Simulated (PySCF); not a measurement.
# H₅NO₂Si: NMR shifts at several levels of theory, part 2 of 2

PySCF 2.14.0. Atoms count from 0. Earlier steps stand in the parts before.

### 9 Shielding tensors: LC-wPBE/pcSseg-2

What the job is given:

```
{"job": {"kind": "nmr", "xc": "LC-wPBE", "basis": "pcSseg-2", "pop": false}, "charge": 0, "multiplicity": 1}
N      1.214440     0.034688    -0.363156
Si    -0.276546    -0.096593     0.498048
O     -1.020663     1.381808     0.376567
O     -1.099334    -1.376951    -0.162859
H      1.815516     0.833921    -0.192109
H      1.771959    -0.796971    -0.527671
H     -0.252748    -0.384460     1.949052
H     -0.982795     1.791173    -0.493232
H     -1.119455    -1.406567    -1.124209
```

Level: GIAO LC-wPBE/pcSseg-2 NMR shielding, non-relativistic, gas phase.

The program printed:

```text
coarse grid: 7960 points
cycle   1  E = -497.5820923519  dE =  3.237e-01  |g| = 9.784e-01  |ddm| = 2.094e+00
cycle   2  E = -497.5879762546  dE = -5.884e-03  |g| = 1.018e+00  |ddm| = 9.084e-01
cycle   3  E = -497.7512681942  dE = -1.633e-01  |g| = 6.469e-02  |ddm| = 4.515e-01
cycle   4  E = -497.7519753932  dE = -7.072e-04  |g| = 3.084e-02  |ddm| = 4.832e-02
cycle   5  E = -497.7521730366  dE = -1.976e-04  |g| = 9.224e-03  |ddm| = 2.377e-02
cycle   6  E = -497.7521922112  dE = -1.917e-05  |g| = 9.350e-04  |ddm| = 7.590e-03
cycle   7  E = -497.7521927355  dE = -5.243e-07  |g| = 2.281e-04  |ddm| = 2.564e-03
final grid: 72200 points
cycle   8  E = -497.7486176645  dE = -8.915e-05  |g| = 6.457e-03  |ddm| = 1.779e-02
cycle   9  E = -497.7486192865  dE = -1.622e-06  |g| = 5.072e-03  |ddm| = 4.365e-03
cycle  10  E = -497.7486234291  dE = -4.143e-06  |g| = 6.090e-04  |ddm| = 2.193e-03
cycle  11  E = -497.7486234946  dE = -6.549e-08  |g| = 2.067e-04  |ddm| = 4.040e-04
cycle  12  E = -497.7486234986  dE = -4.010e-09  |g| = 7.551e-05  |ddm| = 1.786e-04
cycle  13  E = -497.7486235053  dE = -6.683e-09  |g| = 2.013e-05  |ddm| = 5.327e-05
cycle  14  E = -497.7486235055  dE = -1.936e-10  |g| = 2.803e-06  |ddm| = 4.239e-05
converged SCF energy = -497.7486235055

GIAO shielding tensors (ppm)
atom      isotropic    diamagn.    paramagn.     s11        s22        s33       span
  0 N      234.016     318.418     -84.402    209.805    227.289    264.955     55.150
  1 Si     377.405     875.003    -497.599    364.086    374.753    393.374     29.288
  2 O      267.363     385.929    -118.566    234.130    255.370    312.589     78.459
  3 O      267.750     385.796    -118.046    234.184    256.486    312.582     78.398
  4 H       30.619      31.930      -1.311     24.244     26.509     41.104     16.860
  5 H       30.585      31.878      -1.293     24.211     26.432     41.111     16.900
  6 H       26.705      28.626      -1.921     23.732     24.006     32.376      8.644
  7 H       29.810      32.216      -2.407     22.956     25.066     41.407     18.451
  8 H       29.809      32.177      -2.368     22.957     24.967     41.502     18.545
```

Wall time 29 s (1 thread of Arm Neoverse V1, shared host); peak memory 0.95 GiB.

This run: δ N0 30.1, Si1 -30.7, O2 65.1, H6 4.61, H7 1.51 ppm (means over like atoms).

### 10 Nuclear shieldings: PBE0/6-31G

Settings changed since step 9:

```diff
@@ -1,2 +1,2 @@
-{"job": {"kind": "nmr", "xc": "LC-wPBE", "basis": "pcSseg-2", "pop": false}, "charge": 0, "multiplicity": 1}
+{"job": {"kind": "nmr", "xc": "PBE0", "basis": "6-31G", "pop": true}, "charge": 0, "multiplicity": 1}
 N      1.214440     0.034688    -0.363156
```

Level: GIAO PBE0/6-31G NMR shielding, non-relativistic, gas phase.

The program printed:

```text
coarse grid: 7960 points
cycle   1  E = -497.1647516800  dE =  5.621e-01  |g| = 9.808e-01  |ddm| = 2.683e+00
cycle   2  E = -496.9680146149  dE =  1.967e-01  |g| = 1.412e+00  |ddm| = 1.933e+00
cycle   3  E = -497.3557566194  dE = -3.877e-01  |g| = 8.903e-02  |ddm| = 1.211e+00
cycle   4  E = -497.3569174608  dE = -1.161e-03  |g| = 5.228e-02  |ddm| = 1.106e-01
cycle   5  E = -497.3575106714  dE = -5.932e-04  |g| = 2.523e-03  |ddm| = 4.438e-02
cycle   6  E = -497.3575131712  dE = -2.500e-06  |g| = 2.975e-04  |ddm| = 4.914e-03
final grid: 72200 points
cycle   7  E = -497.3118955619  dE = -6.087e-06  |g| = 7.139e-03  |ddm| = 1.117e-02
cycle   8  E = -497.3118814376  dE =  1.412e-05  |g| = 1.094e-02  |ddm| = 1.406e-02
cycle   9  E = -497.3119062998  dE = -2.486e-05  |g| = 2.940e-04  |ddm| = 8.513e-03
cycle  10  E = -497.3119063162  dE = -1.636e-08  |g| = 1.295e-04  |ddm| = 3.633e-04
cycle  11  E = -497.3119063195  dE = -3.331e-09  |g| = 3.283e-05  |ddm| = 1.404e-04
cycle  12  E = -497.3119063198  dE = -2.784e-10  |g| = 2.939e-06  |ddm| = 4.164e-05
converged SCF energy = -497.3119063198

GIAO shielding tensors (ppm)
atom      isotropic    diamagn.    paramagn.     s11        s22        s33       span
  0 N      247.035     326.081     -79.047    214.803    252.408    273.894     59.091
  1 Si     447.736     877.879    -430.143    424.664    453.329    465.215     40.551
  2 O      278.903     396.447    -117.544    255.399    275.396    305.914     50.515
  3 O      279.337     396.396    -117.059    255.445    276.389    306.176     50.731
  4 H       32.922      31.273       1.649     25.338     28.464     44.966     19.628
  5 H       32.880      31.231       1.649     25.302     28.372     44.965     19.663
  6 H       27.459      29.189      -1.730     23.705     23.934     34.738     11.033
  7 H       31.779      30.558       1.221     24.866     27.041     43.429     18.563
  8 H       31.763      30.506       1.257     24.840     26.908     43.542     18.702
```

It took 3.3 s on 1 thread of Arm Neoverse V1, shared host; peak memory 0.35 GiB.

Key values: δ N0 13.7, Si1 -3.0, O2 39.4, H6 5.15, H7 0.84 ppm (means over like atoms).

### 11 NMR shieldings: PBE0/STO-3G

Settings changed since step 10:

```diff
@@ -1,2 +1,2 @@
-{"job": {"kind": "nmr", "xc": "PBE0", "basis": "6-31G", "pop": true}, "charge": 0, "multiplicity": 1}
+{"job": {"kind": "nmr", "xc": "PBE0", "basis": "STO-3G", "pop": true}, "charge": 0, "multiplicity": 1}
 N      1.214440     0.034688    -0.363156
```

With the program's defaults for keys left out, this is: GIAO PBE0/STO-3G NMR shielding, non-relativistic, gas phase.

The program printed:

```text
coarse grid: 7960 points
cycle   1  E = -491.0294870881  dE =  5.735e-01  |g| = 7.897e-01  |ddm| = 3.570e+00
cycle   2  E = -491.1071451965  dE = -7.766e-02  |g| = 6.615e-01  |ddm| = 2.101e+00
cycle   3  E = -491.2480661362  dE = -1.409e-01  |g| = 5.327e-02  |ddm| = 1.019e+00
cycle   4  E = -491.2489040991  dE = -8.380e-04  |g| = 1.776e-02  |ddm| = 1.053e-01
cycle   5  E = -491.2490032463  dE = -9.915e-05  |g| = 1.685e-03  |ddm| = 2.925e-02
cycle   6  E = -491.2490044670  dE = -1.221e-06  |g| = 1.312e-04  |ddm| = 3.475e-03
final grid: 72200 points
cycle   7  E = -491.2100461464  dE = -5.258e-06  |g| = 4.047e-03  |ddm| = 1.464e-02
cycle   8  E = -491.2100461808  dE = -3.441e-08  |g| = 4.039e-03  |ddm| = 1.200e-02
cycle   9  E = -491.2100512904  dE = -5.110e-06  |g| = 8.174e-05  |ddm| = 6.089e-03
cycle  10  E = -491.2100512929  dE = -2.451e-09  |g| = 1.892e-05  |ddm| = 1.482e-04
cycle  11  E = -491.2100512930  dE = -1.273e-10  |g| = 5.907e-06  |ddm| = 4.285e-05
converged SCF energy = -491.2100512930

GIAO shielding tensors (ppm)
atom      isotropic    diamagn.    paramagn.     s11        s22        s33       span
  0 N      328.165     313.889      14.276    293.295    306.805    384.396     91.101
  1 Si     526.270     866.152    -339.882    458.629    559.358    560.823    102.194
  2 O      396.936     377.351      19.585    316.652    408.562    465.594    148.942
  3 O      397.269     377.305      19.965    316.059    410.366    465.383    149.324
  4 H       34.274      31.298       2.977     24.970     30.948     46.905     21.935
  5 H       34.239      31.259       2.980     24.944     30.878     46.895     21.950
  6 H       29.613      31.094      -1.480     25.649     26.233     36.958     11.309
  7 H       35.444      30.755       4.690     28.148     32.084     46.101     17.952
  8 H       35.431      30.719       4.713     28.170     31.969     46.156     17.986
```

Wall time 1.8 s (1 thread of Arm Neoverse V1, shared host); peak memory 0.34 GiB.

In short: δ N0 -33.5, Si1 -8.7, O2 -55.4, H6 2.99, H4 -1.65 ppm (means over like atoms).

### 12 Run by run: NMR shifts

Shifts (ppm), means over like atoms, with basis size and wall time:

```tsv
run	H6	H7	H4	N0	Si1	O2	functions	time
PBE0/pcSseg-2	4.75	1.39	0.72	33.1	-38.7	68.3	221	15 s
mPW1PW91/pcSseg-2	4.71	1.38	0.71	32.3	-39.8	67.1	221	15 s
WP04/pcSseg-2	4.12	1.38	0.68	23.5	-56.3	52.1	221	16 s
B97-2/pcSseg-2	4.65	1.33	0.68	30.5	-41.7	63.8	221	16 s
BHandHLYP/pcSseg-2	4.49	1.51	0.77	28.9	-45.7	60.6	221	16 s
CAM-B3LYP/pcSseg-2	4.67	1.48	0.74	33.7	-42.4	69.4	221	22 s
wB97X-D/pcSseg-2	4.65	1.41	0.73	30.7	-39.2	64.7	221	21 s
LC-wPBE/pcSseg-2	4.61	1.51	0.72	30.1	-30.7	65.1	221	29 s
PBE0/6-31G	5.15	0.84	-0.29	13.7	-3.0	39.4	50	3.3 s
PBE0/STO-3G	2.99	-2.83	-1.65	-33.5	-8.7	-55.4	29	1.8 s
```

### 13 Summary of results

What follows sums up all 2 parts.

| quantity | value |
| --- | --- |
| 1H shifts against TMS (PBE0/pcSseg-2, means over atoms taken as alike) | 4.75, 1.39, 0.72 ppm |
| 15N shifts against NH3 (PBE0/pcSseg-2) | 33.1 ppm |
| 29Si shifts against TMS (PBE0/pcSseg-2) | -38.7 ppm |
| 17O shifts against H2O (PBE0/pcSseg-2, means over atoms taken as alike) | 68.3 ppm |
| range of the shift of Si1 (minimal bases aside) | -56.3 to -3.0 ppm |
| property runs in this session | 10, of which 0 failed and 1 gave unsound results |

In words: Single values in the summary come from the first sound run of each kind (PBE0/pcSseg-2), which need not be the best level. At PBE0/pcSseg-2: The widest tensor belongs to O2, O3: span 82 ppm, with a paramagnetic part of -126 ppm. Leaving out the minimal-basis runs, which are unusable for shieldings: Across the 9 runs the shift of Si1 moves most, between -56.3 (WP04/pcSseg-2) and -3.0 ppm (PBE0/6-31G).
